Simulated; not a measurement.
**SbAs: stress in a strained cell**

Aim: deform SbAs (z strained by -1 % at fixed volume) and compute stress, forces and field gradients with LAPW, PAW and all-electron datasets made for the crystal.

Computed with an electronic-structure code (DFT PBE, scalar-relativistic, unless a step's input says otherwise).

1 further run of the same task is left out (it didn't finish).

**1. Starting point**

The structure is cubic, space group F-43m (No. 216). Conventional cell: a = 6.539 Å, b = 6.539 Å, c = 6.539 Å, α = 90.00°, β = 90.00°, γ = 90.00°. Sb (site symmetry -43m) has 4 As at 2.83 Å as nearest neighbours. Around As (site symmetry -43m) lie 4 Sb at 2.83 Å.

Coordinates:

```
Sb As
1.0
     0.00000    3.26958    3.26958
     3.26958    0.00000    3.26958
     3.26958    3.26958    0.00000
Sb As
1 1
Direct
  0.00000 0.00000 0.00000
  0.25000 0.25000 0.25000
```

Atoms are numbered in the order of the input: Sb1, As2.

**2. After the deformation**

Space group F-43m before, I-4m2 after.

**3. All-electron LAPW**

File input.yaml:

```yaml
crystal:
  lattice:
    - [0.0, 3.2860560862, 3.236888678]
    - [3.2860560862, 0.0, 3.236888678]
    - [3.2860560862, 3.2860560862, 0.0]
  atoms:
    - { symbol: Sb, position: [0.0, 0.0, 0.0] }
    - { symbol: As, position: [0.25, 0.25, 0.25] }
kpoints:
  mp_grid: { grid: [10, 10, 10] }
scf:
  occupations: { method: fermi_dirac, width: 0.08 }
hamiltonian:
  xc: pbe
  pseudopotentials: { kind: all_electron, lapw: { basis_error: 0.00025 } }
output:
  forces: true
  stress: true
  eigenvalues: true
```

On the command line:

```sh
dft run input.yaml --threads 1 --pin off --max-ram 2048MiB --backend cpu --events-out ev --progress --plain --runs-dir out
```

Standard output, cut to the lines that bear on the results:

```text
LAPW: plane waves up to 8.364 Å⁻¹, error target 2.5e-4 eV per atom; small_component_spin mean_spin; As in spheres of 1.376 Å, 23 of its electrons in bands, Dirac shells []; Sb in spheres of 1.456 Å, 23 of its electrons in bands, Dirac shells []
[...]
Pseudopotentials: kind: all_electron
Pseudopotential: Sb, LAPW, valence charge 23, Koelling and Harmon's equation, gaussian nucleus
Pseudopotential: As, LAPW, valence charge 23, Koelling and Harmon's equation, gaussian nucleus
Functional definition: PBE
[...]
Crystal: 2 atoms, lattice volume = 69.905 Å³
Basis set: ecut = 266.5551088645605 eV, 709 PW (Γ), exchange–correlation at level 2
Bands: 28, of which v1, the nominal top of the filled ones, is band 23 counted from 1 (22 counted from 0)
Symmetry: 8 space group operations
Space group: I-4m2 (ITA 119), of the structure as read, at distance tolerance 4.1e-5 Å
k-points: 102 of 1000 (time reversal used)
[...]
SCF iter   1: F=—  HF=-237891.631574 eV  |F-HF|=—  |Δ(HF+E_count)|=         —  Δρ=1.70e-2  dr2=3.89e-1  ethr=8.45e-4  ⟨swp⟩=2.2  Hψ=18340  notcnv=0
[...]
the basis was enlarged: its passes take 183.0 KiB over the memory plan, 1 of 1 planned eigensolver slots
[...]
SCF iter   8: F=-237891.543608 eV  HF=-237891.543608 eV  |F-HF|=8.38e-9  |Δ(HF+E_count)|=   2.12e-7  Δρ=2.30e-6  dr2=4.39e-9  ethr=3.00e-10  ⟨swp⟩=3.0  Hψ=9065  notcnv=0
[...]
SCF converged after 8 iterations
Free energy (F): -237891.543608 eV
[...]
E sigma→0 (E₀):  -237891.530507 eV
Entropy (-TS):   -0.026202 eV (-13.101 meV/atom)
Fermi energy:    7.769457 eV
[...]
--- Forces (eV/Å), atoms counted from 1 ---
  atom   1  Sb     0.00000000     0.00000000     0.00000000
  atom   2  As    -0.00000000    -0.00000000    -0.00000000
[...]
--- Stress (GPa, compression-positive) ---
        0.084220       0.000000       0.000000
        0.000000       0.084220       0.000000
        0.000000       0.000000      -0.123442
  P = ⅓ Tr σ = 0.0150 GPa (0.150 kbar)
--- Band table (eV; the first three rows and the last of 102) ---
[...]
```

Run time: 89 s. Hardware: 1 thread, shared host.

This run gives: pressure 0.01 GPa; no gap.

**4. PAW with frozen cores**

input.yaml: that of step 3 with these lines changed.

```diff
@@ -14,3 +14,3 @@
   xc: pbe
-  pseudopotentials: { kind: all_electron, lapw: { basis_error: 0.00025 } }
+  pseudopotentials: { kind: paw }
 output:
@@ -19 +19,6 @@
   eigenvalues: true
+  efg: { contact_densities: true }
+  write_density: true
+  write_potential: true
+  elf: true
+  volumetric_format: npy
```

On the command line:

```sh
dft run input.yaml --threads 1 --pin off --max-ram 2048MiB --backend cpu --events-out ev --progress --plain --runs-dir out
```

Standard output:

```text
Sb: output.efg is read without spin–orbit coupling, which moves field gradients at and beside such atoms by some per cent and up to a factor of two; PAW files take it under magnetization.noncollinear and magnetization.spin_orbit
Engine: dft
Pseudopotentials: kind: paw
Pseudopotential: Sb, paw, valence charge 15, recommended cutoff 420 eV (normal)
Pseudopotential: As, paw, valence charge 15, recommended cutoff 420 eV (normal)
[... 1 set-up line as earlier in the session ...]
  parameter kappa = 0.804
  parameter beta = 0.06672455060314922
  exchange = pbe_x(kappa = kappa, mu = beta*pi^2/3)
  correlation = pbe_c(beta = beta)
Crystal: 2 atoms, lattice volume = 69.905 Å³
Basis set: ecut = 420 eV, 1395 PW (Γ), exchange–correlation on 64×64×64 points (8 copies of the dense FFT grid, shifted against one another)
Bands: 19, of which v1, the nominal top of the filled ones, is band 15 counted from 1 (14 counted from 0)
[... 2 set-up lines as earlier in the session ...]
k-points: 102 of 1000 (time reversal used)
Non-local potential: Sb, projectors of the file, l = 0: 2, l = 1: 2, l = 2: 2, l = 3: 2
Non-local potential: As, projectors of the file, l = 0: 2, l = 1: 2, l = 2: 3, l = 3: 1
PAW form: soft (Blöchl's): semilocal exchange-correlation on the pseudo side does not see the compensation charge
PAW one-centre angular grid: Sb, 590 points (default); XC on 64 Gauss nodes
PAW one-centre angular grid: As, 590 points (default); XC on 64 Gauss nodes
Initial density: superposition of atomic densities (neutral atoms: chi_scale 0, normalization atom), corrected by the library's trained network
Initial wavefunctions: pseudopotential atomic-orbital guess
Functional: x = pbe(κ = 0.804, μ = 0.2195149727645171), c = pbe(β = 0.06672455060314922)
SCF iter   1: F=—  HF=-11340.051722 eV  |F-HF|=—  |Δ(HF+E_count)|=         —  Δρ=9.35e-4  dr2=6.16e-4  ethr=1.77e-3  ⟨swp⟩=5.9  Hψ=9778  notcnv=0
preconditioner: auto → LDOS  [metal: Δε(μ)=0.003 eV  Ē_g=8.568 eV  σ=0.080 eV  W_gap=0.01  n_scr=14 (ndim 8)  ℏωp=14.0 eV  f_vac=0.126  D(μ)=1.27/eV (n_scr^D=8)  β→1.0]
SCF iter   2: F=—  HF=-11340.051530 eV  |F-HF|=—  |Δ(HF+E_count)|=   1.92e-4  Δρ=4.82e-4  dr2=1.07e-4  ethr=2.05e-6  ⟨swp⟩=2.2  Hψ=4107  notcnv=0
SCF iter   3: F=—  HF=-11340.051509 eV  |F-HF|=—  |Δ(HF+E_count)|=   2.14e-5  Δρ=1.06e-4  dr2=9.78e-6  ethr=3.55e-7  ⟨swp⟩=2.0  Hψ=2971  notcnv=0
SCF iter   4: F=—  HF=-11340.051513 eV  |F-HF|=—  |Δ(HF+E_count)|=   4.66e-6  Δρ=2.87e-5  dr2=8.18e-7  ethr=3.26e-8  ⟨swp⟩=2.0  Hψ=2973  notcnv=0
iter 5 did not close the SCF: its close was put off for the readings that it lacked (scf_convergence_deferred on its scf_iter line)
SCF iter   5: F=-11340.051514 eV  HF=-11340.051514 eV  |F-HF|=2.98e-8  |Δ(HF+E_count)|=   4.05e-7  Δρ=7.27e-6  dr2=5.30e-8  ethr=2.73e-9  ⟨swp⟩=3.0  Hψ=3110  notcnv=0
SCF iter   6: F=-11340.051514 eV  HF=-11340.051514 eV  |F-HF|=1.04e-8  |Δ(HF+E_count)|=  8.00e-10  Δρ=1.81e-6  dr2=4.15e-9  ethr=1.77e-10  ⟨swp⟩=6.2  Hψ=11670  notcnv=0
SCF 1 converged in 6 iterations: F = -11340.051514 eV  dr2 = 4.15e-9
SCF converged after 6 iterations
Free energy (F): -11340.051514 eV
Harris-Foulkes:  -11340.051514 eV  (|F-HF|=1.04e-8)
Internal energy: -11340.025316 eV  (E = F + TS)
E sigma→0 (E₀):  -11340.038415 eV
Entropy (-TS):   -0.026198 eV (-13.099 meV/atom)
Fermi energy:    6.431347 eV
--- Per-component energies (eV) ---
  E_band       = -511.048652
  E_kinetic    = 307.260818
  E_local      = -4011.180376  (includes V_loc(G=0)·N_el)
  E_nonlocal   = -309.786143
  E_hartree    = 1967.464030
  E_xc         = -216.424034
  E_vxc        = -173.582552  (∫ρ·V_xc dr)
  E_paw        = -6408.304551  (= ΣΔE_a)
  E_vpaw       = -258.689189  (= ΣTr[D̂ρ^β])
  E_aug_tail   = 0.000006  (compensation charges beyond the density's cutoff)
  E_ewald      = -2669.055067
  E_smearing   = -0.026198  (= −TS)
  E_closure    = -0.000000  (closes the sum)
  Σ components = -11340.051514   (vs F -11340.051514, Δ=0.00e0)
--- Forces (eV/Å), atoms counted from 1 ---
  atom   1  Sb    -0.00000000     0.00000000    -0.00000000
  atom   2  As     0.00000000     0.00000000    -0.00000000
  max |Σ_I F_I| component: 3.47e-16 eV/Å
--- Stress (GPa, compression-positive) ---
        0.075429       0.000000       0.000000
       -0.000000       0.075429       0.000000
        0.000000       0.000000      -0.130843
  P = ⅓ Tr σ = 0.0067 GPa (0.067 kbar)
--- PAW observables at the nuclei: V_zz in 10²¹ V/m², potentials from the cell's mean, atoms counted from 1 ---
  atom   1  Sb V_zz =    -0.976483   η = 0.0000   by run symmetry: allowed
            electrostatic potential = -8404.887014 V   contact ρ = 1350148.139150 e/Å³
  atom   2  As V_zz =    -0.914716   η = 0.0000   by run symmetry: allowed
            electrostatic potential = -4512.285621 V   contact ρ = 235530.650812 e/Å³
--- Band table (eV; the first three rows and the last of 102) ---
  k-point 0: bands = ["-29.3287", "-29.3253", "-29.3242", "-29.3242", "-29.3191", "-22.7817", "-22.7785", "-22.7785", "-22.7747", "-22.7698", "-6.1040", "0.7774", "4.5251", "4.5251", "4.6144", "7.0909", "7.1555", "7.1555", "10.8958"]
  k-point 1: bands = ["-29.3287", "-29.3253", "-29.3242", "-29.3242", "-29.3191", "-22.7816", "-22.7785", "-22.7784", "-22.7747", "-22.7698", "-6.0300", "0.4602", "4.4102", "4.4621", "4.5864", "7.2493", "7.3206", "7.3312", "11.2903"]
  k-point 2: bands = ["-29.3287", "-29.3253", "-29.3242", "-29.3242", "-29.3191", "-22.7815", "-22.7784", "-22.7780", "-22.7746", "-22.7698", "-5.8165", "-0.2799", "4.1605", "4.2277", "4.4855", "7.6408", "7.6800", "7.9348", "12.0997"]
  k-point 101: bands = ["-29.3288", "-29.3251", "-29.3240", "-29.3240", "-29.3191", "-22.7840", "-22.7755", "-22.7755", "-22.7738", "-22.7707", "-4.2687", "-2.9322", "2.7499", "2.7499", "5.8000", "5.9976", "11.0524", "11.0524", "12.8387"]
```

Run time: 22 s. Hardware: 1 thread, shared host.

This run gives: pressure 0.01 GPa; no gap; Vzz Sb1 -0.98 (η = 0.00), As2 -0.91 (η = 0.00) (10²¹ V/m²).

The fields are shown in the conventional cell of this run's space group, carried over from its grid by interpolation.

Density in a lattice plane of the grid's cell (edges 4.65 and 6.47 Å, at 0.000 of the third edge), which holds Sb and As.

Values in e/Å³, 12 rows by 8 columns:
```
 4.75  1.19  0.34  0.30  0.36  0.30  0.34  1.19
 0.42  0.32  0.33  1.06  5.41  1.06  0.33  0.32
 0.09  0.11  0.30  3.42 31.40  3.42  0.30  0.11
 0.03  0.05  0.18  1.00  5.41  1.00  0.18  0.05
 0.01  0.02  0.07  0.22  0.36  0.22  0.07  0.02
 0.01  0.01  0.03  0.06  0.08  0.06  0.03  0.01
 0.01  0.01  0.02  0.02  0.03  0.02  0.02  0.01
 0.03  0.02  0.02  0.01  0.01  0.01  0.02  0.02
 0.09  0.07  0.03  0.02  0.01  0.02  0.03  0.07
 0.42  0.26  0.09  0.03  0.01  0.03  0.09  0.26
 4.75  1.18  0.21  0.05  0.03  0.05  0.21  1.18
23.08  3.54  0.33  0.11  0.08  0.11  0.33  3.54
```
Columns run along the first of these edges and rows up along the second, over one cell in 8 and 12 even steps from the bottom left corner. Atoms in the plane (fractional): Sb at (0.00, 0.00), As at (0.50, 0.75).

ELF in the same plane.

Values, 12 rows by 8 columns:
```
0.10 0.31 0.52 0.61 0.63 0.61 0.52 0.31
0.41 0.46 0.62 0.66 0.46 0.66 0.62 0.46
0.34 0.32 0.61 0.52 0.37 0.52 0.61 0.32
0.07 0.16 0.55 0.64 0.46 0.64 0.55 0.16
0.02 0.06 0.32 0.58 0.63 0.58 0.32 0.06
0.01 0.02 0.08 0.22 0.30 0.22 0.08 0.02
0.02 0.02 0.03 0.05 0.07 0.05 0.03 0.02
0.07 0.06 0.03 0.02 0.03 0.02 0.03 0.06
0.34 0.27 0.12 0.03 0.02 0.03 0.12 0.27
0.41 0.46 0.39 0.09 0.03 0.09 0.39 0.46
0.10 0.33 0.48 0.20 0.07 0.20 0.48 0.33
0.00 0.12 0.43 0.32 0.30 0.32 0.43 0.12
```
Columns run along the first of these edges and rows up along the second, over one cell in 8 and 12 even steps from the bottom left corner. Atoms in the plane (fractional): Sb at (0.00, 0.00), As at (0.50, 0.75).

Both are smooth fields of the valence electrons: close to the nuclei they are not physical.

The highest ELF values outside the cores: 0.68 in the shell around As, 0.9 Å from As; 0.49 beside Sb, off the lines to its neighbours, 1.4 Å from Sb.

**5. All-electron PAW on datasets made for the crystal**

input.yaml: that of step 4 with these lines changed.

```diff
@@ -14,3 +14,3 @@
   xc: pbe
-  pseudopotentials: { kind: paw }
+  pseudopotentials: { kind: all_electron, datasets: crystal }
 output:
@@ -20,5 +20 @@
   efg: { contact_densities: true }
-  write_density: true
-  write_potential: true
-  elf: true
-  volumetric_format: npy
```

On the command line:

```sh
dft run input.yaml --threads 1 --pin off --max-ram 2048MiB --backend cpu --events-out ev --progress --plain --runs-dir out
```

Standard output, cut to the lines that bear on the results:

```text
[...]
Sb: output.efg is read without spin–orbit coupling, which moves field gradients at and beside such atoms by some per cent and up to a factor of two; PAW files take it under magnetization.noncollinear and magnetization.spin_orbit
[...]
[... 1 set-up line as earlier in the session ...]
Pseudopotential: Sb, paw, valence charge 15, recommended cutoff 140 eV (normal), Koelling and Harmon's equation, gaussian nucleus
Pseudopotential: As, paw, valence charge 5, recommended cutoff 140 eV (normal), Koelling and Harmon's equation, gaussian nucleus
[... 1 set-up line as earlier in the session ...]
[...]
Crystal: 2 atoms, lattice volume = 69.905 Å³
Basis set: ecut = 140 eV, 275 PW (Γ), exchange–correlation on 40×40×48 points (8 copies of the dense FFT grid, shifted against one another)
Bands: 9, of which v1, the nominal top of the filled ones, is band 5 counted from 1 (4 counted from 0)
[... 1 set-up line as earlier in the session ...]
[...]
        0.000000       0.079454       0.000000
        0.000000       0.000000      -0.128104
  P = ⅓ Tr σ = 0.0103 GPa (0.103 kbar)
  It holds what live shells' own plane waves past their cutoff add
--- PAW observables at the nuclei: V_zz in 10²¹ V/m², potentials from the cell's mean, atoms counted from 1 ---
  atom   1  Sb V_zz =    -0.971042   η = 0.0000   by run symmetry: allowed
            electrostatic potential = -8404.864197 V   contact ρ = 1350033.143398 e/Å³
  atom   2  As V_zz =    -0.917090   η = 0.0000   by run symmetry: allowed
            electrostatic potential = -4512.252528 V   contact ρ = 235601.989240 e/Å³
--- Band table (eV; the first three rows and the last of 102) ---
  k-point 0: bands = ["-4.7653", "2.1166", "5.8621", "5.8621", "5.9513", "8.4280", "8.4927", "8.4927", "12.2365"]
[...]
  guard bands above this table: 0 of the run's 9 bands, where the rule asks 2: the bands that hold charge and the lowest empty level above them stay in the table. A level can be missing at the table's top as with no guard band: raise scf.n_extra_bands
```

Run time: 12 s. Hardware: 1 thread, shared host.

Result: pressure 0.01 GPa; no gap; Vzz Sb1 -0.97 (η = 0.00), As2 -0.92 (η = 0.00) (10²¹ V/m²).

**6. Side by side**

Stress (GPa, compression positive):

| method | xx | yy | zz | yz | xz | xy |
| --- | --- | --- | --- | --- | --- | --- |
| LAPW | 0.08 | 0.08 | -0.12 | 0.00 | 0.00 | 0.00 |
| PAW | 0.08 | 0.08 | -0.13 | 0.00 | 0.00 | 0.00 |
| crystal datasets | 0.08 | 0.08 | -0.13 | 0.00 | 0.00 | 0.00 |

| method | pressure (GPa) | Vzz Sb1 (10²¹ V/m²) | Vzz As2 (10²¹ V/m²) | SCF cycles, all passes | time |
| --- | --- | --- | --- | --- | --- |
| LAPW | 0.01 | – | – | 8 | 89 s |
| PAW | 0.01 | -0.98 | -0.91 | 6 | 22 s |
| crystal datasets | 0.01 | -0.97 | -0.92 | 8 | 12 s |

**7. What came out**

| quantity | value |
| --- | --- |
| pressure | LAPW 0.01, PAW 0.01, crystal datasets 0.01 GPa |
| largest shear or deviatoric stress (LAPW) | 0.14 GPa |

What this shows: The largest part of the stress beyond the pressure is 0.14 GPa in size, in the zz component; the atoms are carried along and not relaxed. No run of the undeformed cell stands beside it, so the pressure holds what the given cell had before the change. PAW: stress within 0.01 GPa of LAPW. Crystal datasets: stress within 0.01 GPa of LAPW. Spin-orbit coupling is left out, though the cell holds Sb; in elements this heavy it can shift bands and gaps by tenths of an eV.
